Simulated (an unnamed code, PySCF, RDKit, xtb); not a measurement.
# Solving B2SiHCl, step by step, part 2 of 2

Given the formula B2SiHCl and nothing else, which arrangement of the atoms is the most stable in the gas at 600 K, and what are its properties?

xtb, the unnamed code and PySCF; isolated molecules. The steps go on from the part before.

## (10) The final energy

Each finalist gets a single point at CCSD(T)/def2-TZVPP.

c698, CCSD(T)/def2-TZVPP:

Input file input.yaml:

```yaml
crystal:
  periodic: [false, false, false]
  atoms:
    - {symbol: B, position_ang: [-0.801832, -0.277251, 0.495534]}
    - {symbol: B, position_ang: [0.636960, -0.486874, 0.143590]}
    - {symbol: Cl, position_ang: [-2.487223, -0.237120, 0.112096]}
    - {symbol: Si, position_ang: [-0.298704, -0.841107, -1.527884]}
    - {symbol: H, position_ang: [1.829817, -0.592487, 0.116944]}
basis:
  gaussian: {orbitals: def2-TZVPP}
correlation: {method: ccsd_t, frozen_orbitals: {B: 1, Si: 5, Cl: 5, H: 0}}
```

Run with:

```bash
$ dft run input.yaml --threads 1 --pin off --max-ram 2610MiB --events-out events.jsonl --progress --plain --runs-dir runs
```

The log of the run, cut to the lines that bear on the results:

```text
Warning: RAYON_NUM_THREADS=1 ignored (pool sized by the plan → 1); use --threads N
Functional definition: HF
  name "HF"
[...]
962 factors; integrals over basis functions are off by at most 1.6e-3 eV
[...]
mean field -21723.24172041 eV, -798.3144086828 hartree, gradient 2.9e-6 eV, S^2 0.000000; 1 other end points of the search recorded, 0 dependent functions left out; unrestricted orbitals would lower it
12 core orbitals not correlated: weight in the atoms' cores, before any rotation towards them, 1.000 or more for the frozen orbitals, at most 0.000 for the correlated occupied ones
reference -21723.24172041 eV, -798.3144086828 hartree; 9, 9 occupied and 139, 139 virtual orbitals, 962 factors
second order -13.44875703 eV of doubles, -0.00000000 eV of singles
cycle   1  -13.81340152 eV  change   -3.6e-1 eV  update   1.1e-1
[...]
cycle  11  -14.33466351 eV  change   -1.2e-5 eV  update   2.1e-5
perturbative correction -0.89833263 eV, -0.0330131153 hartree
Total energy: -21738.47471654 eV, -798.8742109656 hartree
```

It took 29 s on 1 thread of Intel Xeon Platinum 8488C (Sapphire Rapids), shared host; peak memory 1.1 GiB.

## (11) c519a at CCSD(T)/def2-TZVPP

Input file input.yaml:

```yaml
crystal:
  periodic: [false, false, false]
  atoms:
    - {symbol: B, position_ang: [-2.974157, -0.657679, -0.853197]}
    - {symbol: B, position_ang: [-2.338495, -1.245597, 0.466921]}
    - {symbol: Cl, position_ang: [-4.225674, 0.016349, -1.829525]}
    - {symbol: Si, position_ang: [-1.067021, -1.189924, -1.026928]}
    - {symbol: H, position_ang: [-2.209807, -1.621856, 1.597532]}
basis:
  gaussian: {orbitals: def2-TZVPP}
magnetization: {spin_polarized: true, initial_magnetization: 2}
correlation: {method: ccsd_t, frozen_orbitals: {B: 1, Si: 5, Cl: 5, H: 0}}
scf: {omitted_lower_state_checks: [cluster_reference]}
```

Run with:

```bash
$ dft run input.yaml --threads 1 --pin off --max-ram 2610MiB --events-out events.jsonl --progress --plain --runs-dir runs
```

The log of the run, cut to the lines that bear on the results:

```text
Warning: RAYON_NUM_THREADS=1 ignored (pool sized by the plan → 1); use --threads N
[... 2 set-up lines as earlier in the session ...]
[...]
959 factors; integrals over basis functions are off by at most 9.6e-4 eV
[...]
mean field -21723.49924547 eV, -798.3238725545 hartree, gradient 2.5e-6 eV, S^2 2.029258; 10 other end points of the search recorded, 0 dependent functions left out
12 core orbitals not correlated: weight in the atoms' cores, before any rotation towards them, 1.000 or more for the frozen orbitals, at most 0.000 for the correlated occupied ones
reference -21723.49924547 eV, -798.3238725545 hartree; 10, 8 occupied and 138, 140 virtual orbitals, 959 factors
second order -12.62884767 eV of doubles, -0.00000000 eV of singles
cycle   1  -13.20654824 eV  change   -5.8e-1 eV  update   1.0e-1
[...]
cycle  12  -13.70672142 eV  change   -7.1e-7 eV  update   1.6e-5
perturbative correction -0.80656640 eV, -0.0296407683 hartree
Total energy: -21738.01253329 eV, -798.8572260443 hartree
Checks for a lower state left out: cluster_reference
```

It took 5 min on 1 thread of Intel Xeon Platinum 8488C (Sapphire Rapids), shared host; peak memory 1.2 GiB.

For c698, c440a the log finds that unrestricted Hartree-Fock orbitals lie lower, a sign to watch the closed-shell reference there.

## (12) Free energies and the winner

Energies in kcal/mol from c698; G adds the thermal terms to the CCSD(T)/def2-TZVPP energy.

```
label       SMILES     spin  PBE0-D3(BJ)/def2-SVP  HF/def2-TZVPP  MP2/def2-TZVPP  CCSD(T)/def2-TZVPP     G  share at equilibrium     T1
 c698   ClB1B[Si]1  singlet                   0.0            0.0             0.0                 0.0   0.0                99.7 %  0.018
c440a  Cl[Si]1=BB1  singlet                  10.2            7.4             4.4                 5.8   7.2                 0.2 %  0.019
c519a   ClB1B[Si]1  triplet                   5.2           -5.9            13.0                10.7  10.5               < 0.1 %  0.023
```

Lowest found: c698, `ClB1B[Si]1`, a singlet of point group Cs. Bond lengths: B1–B2 1.496 Å, B1–Cl3 1.729 Å, B2–Si4 1.948 Å, B2–H5 1.198 Å. Angles: B1–B2–Si4 76.4°, B2–B1–Cl3 152.7°, B1–B2–H5 167.3°, Si4–B2–H5 116.3°. A long bond or contact: B1–Si4 2.160 Å.

```xyz
5

B    -0.8018   -0.2773    0.4955
B     0.6370   -0.4869    0.1436
Cl   -2.4872   -0.2371    0.1121
Si   -0.2987   -0.8411   -1.5279
H     1.8298   -0.5925    0.1169
```

## (13) Density, orbitals and dipole (PBE0/def2-TZVPD)

Input file input.yaml:

```yaml
crystal:
  periodic: [false, false, false]
  atoms:
    - symbol: B
      position_ang: [-0.801832, -0.277251, 0.495534]
    - symbol: B
      position_ang: [0.636960, -0.486874, 0.143590]
    - symbol: Cl
      position_ang: [-2.487223, -0.237120, 0.112096]
    - symbol: Si
      position_ang: [-0.298704, -0.841107, -1.527884]
    - symbol: H
      position_ang: [1.829817, -0.592487, 0.116944]
basis:
  gaussian: {orbitals: def2-TZVPD}
hamiltonian: {xc: {name: PBE0}}
output: {forces: true, orbitals: {seedname: orbitals}}
```

Run with:

```bash
$ dft run input.yaml --threads 1 --pin off --max-ram 2610MiB --events-out events.jsonl --progress --plain --runs-dir runs
```

The log of the run, cut to the lines that bear on the results:

```text
Warning: RAYON_NUM_THREADS=1 ignored (pool sized by the plan → 1); use --threads N
[... 2 set-up lines as earlier in the session ...]
[...]
985 factors; their error is unknown
[...]
mean field -21758.40111390 eV, -799.6064925617 hartree, gradient 1.6e-5 eV, S^2 0.000000; 0 other end points of the search recorded, 0 dependent functions left out
[...]
reference -21758.40115164 eV, -799.6064939488 hartree; 21, 21 occupied and 151, 151 virtual orbitals, 985 factors
Total energy: -21758.40115164 eV, -799.6064939488 hartree
Atom 0 at    -0.801832    -0.277251     0.495534 Å, force     0.270850    -0.072403    -0.193275 eV/Å
Atom 1 at     0.636960    -0.486874     0.143590 Å, force    -0.204784     0.035765     0.074114 eV/Å
Atom 2 at    -2.487223    -0.237120     0.112096 Å, force     0.333309    -0.033227    -0.022782 eV/Å
Atom 3 at    -0.298704    -0.841107    -1.527884 Å, force    -0.080086     0.041910     0.136895 eV/Å
Atom 4 at     1.829817    -0.592487     0.116944 Å, force    -0.319289     0.027955     0.005049 eV/Å
Dipole moment:    -0.153493    -0.025333    -0.147148 e Å
```

Wall time 5.1 s (1 thread of Intel Xeon Platinum 8488C (Sapphire Rapids), shared host).

## (14) Frequencies after a tight-binding relaxation (GFN2-xTB)

Input file start.xyz:

```xyz
5
c698
B     -0.801832    -0.277251     0.495534
B      0.636960    -0.486874     0.143590
Cl    -2.487223    -0.237120     0.112096
Si    -0.298704    -0.841107    -1.527884
H      1.829817    -0.592487     0.116944
```

Run with:

```bash
$ xtb start.xyz --gfn 2 --ohess tight
```

The log of the run, cut to the lines that bear on the results:

```text
* xtb version 6.7.1
[...]
          :  # basis functions                  29          :
[...]
          :  # electrons                        18          :
[...]
          :  Hamiltonian                  GFN2-xTB          :
[...]
          :  net charge                          0          :
          :  unpaired electrons                  0          :
[...]
   *** convergence criteria satisfied after 21 iterations ***
[...]
   *** GEOMETRY OPTIMIZATION CONVERGED AFTER 16 ITERATIONS ***
[...]
   *** convergence criteria satisfied after 3 iterations ***
[...]
         ::                     SUMMARY                     ::
         :::::::::::::::::::::::::::::::::::::::::::::::::::::
         :: total energy              -9.155410730027 Eh    ::
         :: gradient norm              0.000284301521 Eh/a0 ::
         :: HOMO-LUMO gap              1.480462109585 eV    ::
         ::.................................................::
         :: SCC energy                -9.214784616426 Eh    ::
         :: -> isotropic ES            0.037809227587 Eh    ::
         :: -> anisotropic ES         -0.001533299418 Eh    ::
         :: -> anisotropic XC         -0.018643180873 Eh    ::
         :: -> dispersion             -0.003428077295 Eh    ::
         :: repulsion energy           0.059373886399 Eh    ::
         :: add. restraining           0.000000000000 Eh    ::
         :: total charge              -0.000000000000 e     ::
         :::::::::::::::::::::::::::::::::::::::::::::::::::::
[...]
         9        2.0000           -0.2775512              -7.5526 (HOMO)
        10                         -0.2231452              -6.0721 (LUMO)
[...]
     #   Z          covCN         q      C6AA      α(0)
     1   5 B        1.822     0.198    38.050    12.994
     2   5 B        2.861    -0.084    22.983     8.004
     3  17 Cl       0.824    -0.282   108.068    15.903
     4  14 Si       0.968     0.263   230.253    32.969
     5   1 H        0.934    -0.095     5.379     3.626
[...]
          | TOTAL ENERGY               -9.155410730004 Eh   |
          | TOTAL ENTHALPY             -9.132929998604 Eh   |
          | TOTAL FREE ENERGY          -9.168038965410 Eh   |
          | GRADIENT NORM               0.000284559291 Eh/α |
[...]
```

## (15) Electronic excitations (TD-CAM-B3LYP/def2-SVPD)

An in-house driver calls PySCF's response routines at TD-CAM-B3LYP/def2-SVPD; it has no typed input.

The log of the run:

```text
coarse grid: 6040 points
cycle   1  E = -799.4779645405  dE =  5.521e-01  |g| = 3.341e-01  |ddm| = 3.993e+00
cycle   2  E = -799.4822167241  dE = -4.252e-03  |g| = 3.175e-01  |ddm| = 1.527e+00
cycle   3  E = -799.5207011939  dE = -3.848e-02  |g| = 4.225e-02  |ddm| = 9.271e-01
cycle   4  E = -799.5212735900  dE = -5.724e-04  |g| = 2.548e-02  |ddm| = 1.489e-01
cycle   5  E = -799.5214869232  dE = -2.133e-04  |g| = 5.796e-03  |ddm| = 7.544e-02
cycle   6  E = -799.5215013172  dE = -1.439e-05  |g| = 2.214e-03  |ddm| = 2.297e-02
cycle   7  E = -799.5215043354  dE = -3.018e-06  |g| = 6.899e-04  |ddm| = 7.011e-03
final grid: 51464 points
cycle   8  E = -799.6155638357  dE = -8.236e-06  |g| = 8.725e-04  |ddm| = 5.016e-02
cycle   9  E = -799.6155640661  dE = -2.304e-07  |g| = 5.826e-04  |ddm| = 4.001e-03
cycle  10  E = -799.6155641842  dE = -1.181e-07  |g| = 1.651e-04  |ddm| = 1.574e-03
cycle  11  E = -799.6155642040  dE = -1.983e-08  |g| = 9.792e-05  |ddm| = 8.247e-04
cycle  12  E = -799.6155642122  dE = -8.137e-09  |g| = 3.823e-05  |ddm| = 2.978e-04
cycle  13  E = -799.6155642148  dE = -2.666e-09  |g| = 1.673e-05  |ddm| = 2.530e-04
cycle  14  E = -799.6155642155  dE = -6.919e-10  |g| = 7.323e-06  |ddm| = 1.635e-04
converged SCF energy = -799.6155642155

Static polarisability (au): isotropic 76.828, principal 55.030 81.998 93.456

Singlet excitations
state   eV       nm        f      main configurations
  1   1.9104    649.0   0.00066   H->L 0.99
  2   2.4552    505.0   0.00026   H-1->L 0.95
  3   3.5139    352.8   0.00369   H-1->L+1 0.99
  4   4.0870    303.4   0.05844   H->L+1 0.86
  5   4.7193    262.7   0.00243   H->L+2 0.88
  6   5.4999    225.4   0.13445   H-1->L+2 0.68, H->L+5 0.17
  7   6.0104    206.3   0.00053   H-1->L+5 0.95
  8   6.0494    205.0   0.00123   H-2->L 0.46, H->L+5 0.42

Triplet excitations (Tamm-Dancoff, eV): 1.5503 1.5958 2.4101
```

The roots found:

```
excited state  energy (eV)  strength
            1        1.910    0.0007
            2        2.455    0.0003
            3        3.514    0.0037
            4        4.087    0.0584
            5        4.719    0.0024
            6        5.500    0.1344
            7        6.010    0.0005
            8        6.049    0.0012
```

## (16) NMR shieldings (GIAO PBE0/pcSseg-1)

An in-house driver calls PySCF's response routines at GIAO PBE0/pcSseg-1; it has no typed input.

The log of the run:

```text
coarse grid: 6040 points
cycle   1  E = -799.4352109245  dE =  5.345e-01  |g| = 4.366e-01  |ddm| = 2.410e+00
cycle   2  E = -799.2817494277  dE =  1.535e-01  |g| = 7.313e-01  |ddm| = 1.395e+00
cycle   3  E = -799.4962414215  dE = -2.145e-01  |g| = 1.504e-01  |ddm| = 1.073e+00
cycle   4  E = -799.5031506949  dE = -6.909e-03  |g| = 6.645e-02  |ddm| = 2.454e-01
cycle   5  E = -799.5047561824  dE = -1.605e-03  |g| = 1.716e-02  |ddm| = 9.277e-02
cycle   6  E = -799.5048505795  dE = -9.440e-05  |g| = 3.507e-03  |ddm| = 2.574e-02
cycle   7  E = -799.5048553696  dE = -4.790e-06  |g| = 9.847e-04  |ddm| = 7.294e-03
final grid: 51464 points
cycle   8  E = -799.5242313599  dE = -1.392e-05  |g| = 3.670e-03  |ddm| = 1.531e-02
cycle   9  E = -799.5242235969  dE =  7.763e-06  |g| = 5.325e-03  |ddm| = 9.405e-03
cycle  10  E = -799.5242341430  dE = -1.055e-05  |g| = 1.409e-03  |ddm| = 8.164e-03
cycle  11  E = -799.5242348329  dE = -6.899e-07  |g| = 2.404e-04  |ddm| = 1.872e-03
cycle  12  E = -799.5242348514  dE = -1.853e-08  |g| = 7.785e-05  |ddm| = 3.377e-04
cycle  13  E = -799.5242348535  dE = -2.043e-09  |g| = 1.887e-05  |ddm| = 1.096e-04
cycle  14  E = -799.5242348536  dE = -1.148e-10  |g| = 6.663e-06  |ddm| = 3.402e-05
converged SCF energy = -799.5242348536

GIAO shielding tensors (ppm)
atom      isotropic    diamagn.    paramagn.     s11        s22        s33       span
  0 B        8.010     203.950    -195.940    -51.115      7.728     67.417    118.531
  1 B       69.902     204.318    -134.416     36.945     47.315    125.446     88.501
  2 Cl     751.653    1148.856    -397.203    309.399    696.936   1248.622    939.223
  3 Si    -508.108     876.604   -1384.712   -972.403   -790.199    238.279   1210.682
  4 H       25.971      28.273      -2.303     24.987     26.341     26.584      1.597
```

Isotropic shieldings, averaged over atoms that the bond graph makes equivalent (absolute, not shifts):

```
atoms  shielding (ppm)
   B1              8.0
   B2             69.9
  Cl3            751.7
  Si4           -508.1
   H5            25.97
```

## (17) The cation at the same geometry (PBE0/def2-TZVPD)

Input file input.yaml:

```yaml
crystal:
  periodic: [false, false, false]
  atoms:
    - {symbol: B, position_ang: [-0.801832, -0.277251, 0.495534]}
    - {symbol: B, position_ang: [0.636960, -0.486874, 0.143590]}
    - {symbol: Cl, position_ang: [-2.487223, -0.237120, 0.112096]}
    - {symbol: Si, position_ang: [-0.298704, -0.841107, -1.527884]}
    - {symbol: H, position_ang: [1.829817, -0.592487, 0.116944]}
basis:
  gaussian: {orbitals: def2-TZVPD}
total_charge: 1
magnetization: {spin_polarized: true, initial_magnetization: 1}
hamiltonian: {xc: {name: PBE0}}
```

Run with:

```bash
$ dft run input.yaml --threads 1 --pin off --max-ram 2610MiB --events-out events.jsonl --progress --plain --runs-dir runs
```

The log of the run:

```text
Warning: RAYON_NUM_THREADS=1 ignored (pool sized by the plan → 1); use --threads N
[... 2 set-up lines as earlier in the session ...]
  parameter a = 0.25
  parameter kappa = 0.804
  parameter beta = 0.06672455060314922
  exchange = (1 - a)*pbe_x(kappa = kappa, mu = beta*pi^2/3) + a*exact_x
  correlation = pbe_c(beta = beta)
985 factors; their error is unknown
mean field evaluation 1: about -21738.4350 eV, gradient 4.0e1 eV
mean field evaluation 2: about -21681.0468 eV, gradient 8.7e1 eV
mean field evaluation 4: about -21748.9866 eV, gradient 9.1e0 eV
mean field evaluation 8: about -21749.5821 eV, gradient 1.2e-1 eV
mean field evaluation 16: about -21749.6194 eV, gradient 3.0e-3 eV
mean field evaluation 32: about -21749.7673 eV, gradient 2.5e-1 eV
mean field -21749.78223212 eV, -799.2897544985 hartree, gradient 4.9e-6 eV, S^2 0.753964; 4 other end points of the search recorded, 0 dependent functions left out
reference -21749.78226875 eV, -799.2897558446 hartree; 21, 20 occupied and 151, 152 virtual orbitals, 985 factors
Total energy: -21749.78226875 eV, -799.2897558446 hartree
```

It took 49 s on 1 thread of Intel Xeon Platinum 8488C (Sapphire Rapids), shared host; peak memory 0.61 GiB.

Difference from the parent: 8.62 eV.

## (18) The anion at the same geometry (PBE0/def2-TZVPD)

Changes to input.yaml since step 17:

```diff
@@ -9,5 +9,11 @@
 basis:
-  gaussian: {orbitals: def2-TZVPD}
-total_charge: 1
-magnetization: {spin_polarized: true, initial_magnetization: 1}
-hamiltonian: {xc: {name: PBE0}}
+  gaussian:
+    orbitals: def2-TZVPD
+total_charge: -1
+magnetization:
+  spin_polarized: true
+  initial_magnetization: 1
+hamiltonian:
+  xc: pbe0
+scf:
+  lower_state_search: "off"
```

Run with:

```bash
$ dft run input.yaml --threads 1 --pin off --max-ram 2610MiB --events-out events.jsonl --progress --plain --runs-dir runs
```

The log of the run, cut to the lines that bear on the results:

```text
Warning: RAYON_NUM_THREADS=1 ignored (pool sized by the plan → 1); use --threads N
[... 2 set-up lines as earlier in the session ...]
[...]
985 factors; their error is unknown
[...]
mean field -21759.71198153 eV, -799.6546660585 hartree, gradient 9.5e-6 eV, S^2 0.761700; 0 other end points of the search recorded, 0 dependent functions left out
reference -21759.71201737 eV, -799.6546673757 hartree; 22, 21 occupied and 150, 151 virtual orbitals, 985 factors
Total energy: -21759.71201737 eV, -799.6546673757 hartree
Checks for a lower state left out: stability, starts, cluster_reference, orbital_swaps, neighbouring_geometries, increment
```

It took 5.1 s on 1 thread of Intel Xeon Platinum 8488C (Sapphire Rapids), shared host.

Parent less the species with the added electron: 1.31 eV.

## (19) The triplet at the same geometry (PBE0/def2-TZVPD)

Changes to input.yaml since step 18:

```diff
@@ -11,9 +11,7 @@
     orbitals: def2-TZVPD
-total_charge: -1
+total_charge: 0
 magnetization:
   spin_polarized: true
-  initial_magnetization: 1
+  initial_magnetization: 2
 hamiltonian:
-  xc: pbe0
-scf:
-  lower_state_search: "off"
+  xc: {name: PBE0}
```

Run with:

```bash
$ dft run input.yaml --threads 1 --pin off --max-ram 2610MiB --events-out events.jsonl --progress --plain --runs-dir runs
```

The log of the run, cut to the lines that bear on the results:

```text
Warning: RAYON_NUM_THREADS=1 ignored (pool sized by the plan → 1); use --threads N
[... 7 set-up lines as earlier in the session ...]
985 factors; their error is unknown
mean field evaluation 1: about -21747.8847 eV, gradient 3.6e1 eV
mean field evaluation 2: about -21714.3130 eV, gradient 7.1e1 eV
mean field evaluation 4: about -21756.2213 eV, gradient 9.2e0 eV
mean field evaluation 8: about -21756.8383 eV, gradient 5.7e-2 eV
mean field evaluation 16: about -21756.8753 eV, gradient 3.4e-4 eV
mean field evaluation 32: about -21756.8840 eV, gradient 5.7e-2 eV
mean field evaluation 64: about -21756.0506 eV, gradient 4.4e0 eV
mean field -21756.88409810 eV, -799.5507432595 hartree, gradient 9.5e-6 eV, S^2 2.017480; 6 other end points of the search recorded, 0 dependent functions left out
reference -21756.88413759 eV, -799.5507447109 hartree; 22, 20 occupied and 150, 152 virtual orbitals, 985 factors
Total energy: -21756.88413759 eV, -799.5507447109 hartree
```

Wall time 88 s (1 thread of Intel Xeon Platinum 8488C (Sapphire Rapids), shared host); peak memory 0.65 GiB.

It lies 1.52 eV above the singlet.

## (20) Stability of the closed-shell solution (PBE0/def2-SVP)

Input file input.py:

```python
# ClB1B[Si]1
from pyscf import gto, dft

molecule = gto.M(
    atom='''
B     -0.801832    -0.277251     0.495534
B      0.636960    -0.486874     0.143590
Cl    -2.487223    -0.237120     0.112096
Si    -0.298704    -0.841107    -1.527884
H      1.829817    -0.592487     0.116944
''',
    basis='def2-svp',
    verbose=3,
    spin=0,
    max_memory=1860,
)

mf = dft.RKS(molecule, xc='pbe0')
mf = mf.density_fit(auxbasis='def2-universal-jkfit')
mf.grids.level = 3
mf.max_cycle = 100
mf.kernel()
if not mf.converged:
    mf = mf.newton().run(mf.mo_coeff, mf.mo_occ)

e_tot = mf.e_tot
print('E(%s) = %.9f' % ('PBE0', e_tot))
mo_i, mo_e, stable_i, stable_e = mf.stability(internal=True, external=True, return_status=True)
print('stable: internal', stable_i, 'external', stable_e)
```

Run with:

```bash
$ OMP_NUM_THREADS=1 python input.py
```

The log of the run:

```text
converged SCF energy = -799.294848820257
E(PBE0) = -799.294848820
<class 'pyscf.df.df_jk.DFRKS'> wavefunction is stable in the internal stability analysis
<class 'pyscf.df.df_jk.DFRKS'> wavefunction is stable in the real -> complex stability analysis
<class 'pyscf.df.df_jk.DFRKS'> wavefunction is stable in the RHF/RKS -> UHF/UKS stability analysis
stable: internal True external True
```

## (21) Outcome

This closing draws on all 2 parts.

| quantity | value |
| --- | --- |
| lowest structure found | ClB1B[Si]1, singlet, Cs |
| next finalist | Cl[Si]1=BB1, singlet, 7.2 kcal/mol higher in G |
| share at equilibrium, among the finalists | 99.7 % |
| funnel | 29 starts, 20 minima at GFN2-xTB, 16 screening runs, 6 relaxed, 3 ranked |
| harmonic wavenumbers, lowest and highest (PBE0-D3(BJ)/def2-SVP) | 103 and 2727 cm⁻¹ |
| rotational constants, same geometry | 0.3842, 0.114, 0.08792 cm⁻¹ |
| dipole moment (PBE0/def2-TZVPD) | 1.03 D |
| HOMO energy (PBE0/def2-TZVPD) | -6.67 eV |
| LUMO energy (PBE0/def2-TZVPD) | -3.10 eV |
| HOMO–LUMO gap (PBE0/def2-TZVPD) | 3.57 eV |
| lowest excitation (TD-CAM-B3LYP/def2-SVPD) | 1.91 eV (f = 0.001) |
| strongest of the states computed, same level | 5.50 eV (f = 0.134) |
| lowest triplet excitation, same level, Tamm-Dancoff | 1.55 eV |
| vertical ionisation energy | 8.62 eV |
| vertical electron affinity | 1.31 eV |
| vertical triplet less singlet | +1.52 eV |

In words: `ClB1B[Si]1` comes out lowest. The margin of 7.2 kcal/mol over the next finalist is beyond the usual error of the last level; it says nothing of structures that weren't ranked. PBE0-D3(BJ)/def2-SVP and MP2/def2-TZVPP already put its bonding pattern lowest among the structures in one piece; HF/def2-TZVPP favours the triplet ClB1B[Si]1. Lowest found is not proven lowest: the search is finite, and each finalist counts with one conformer.
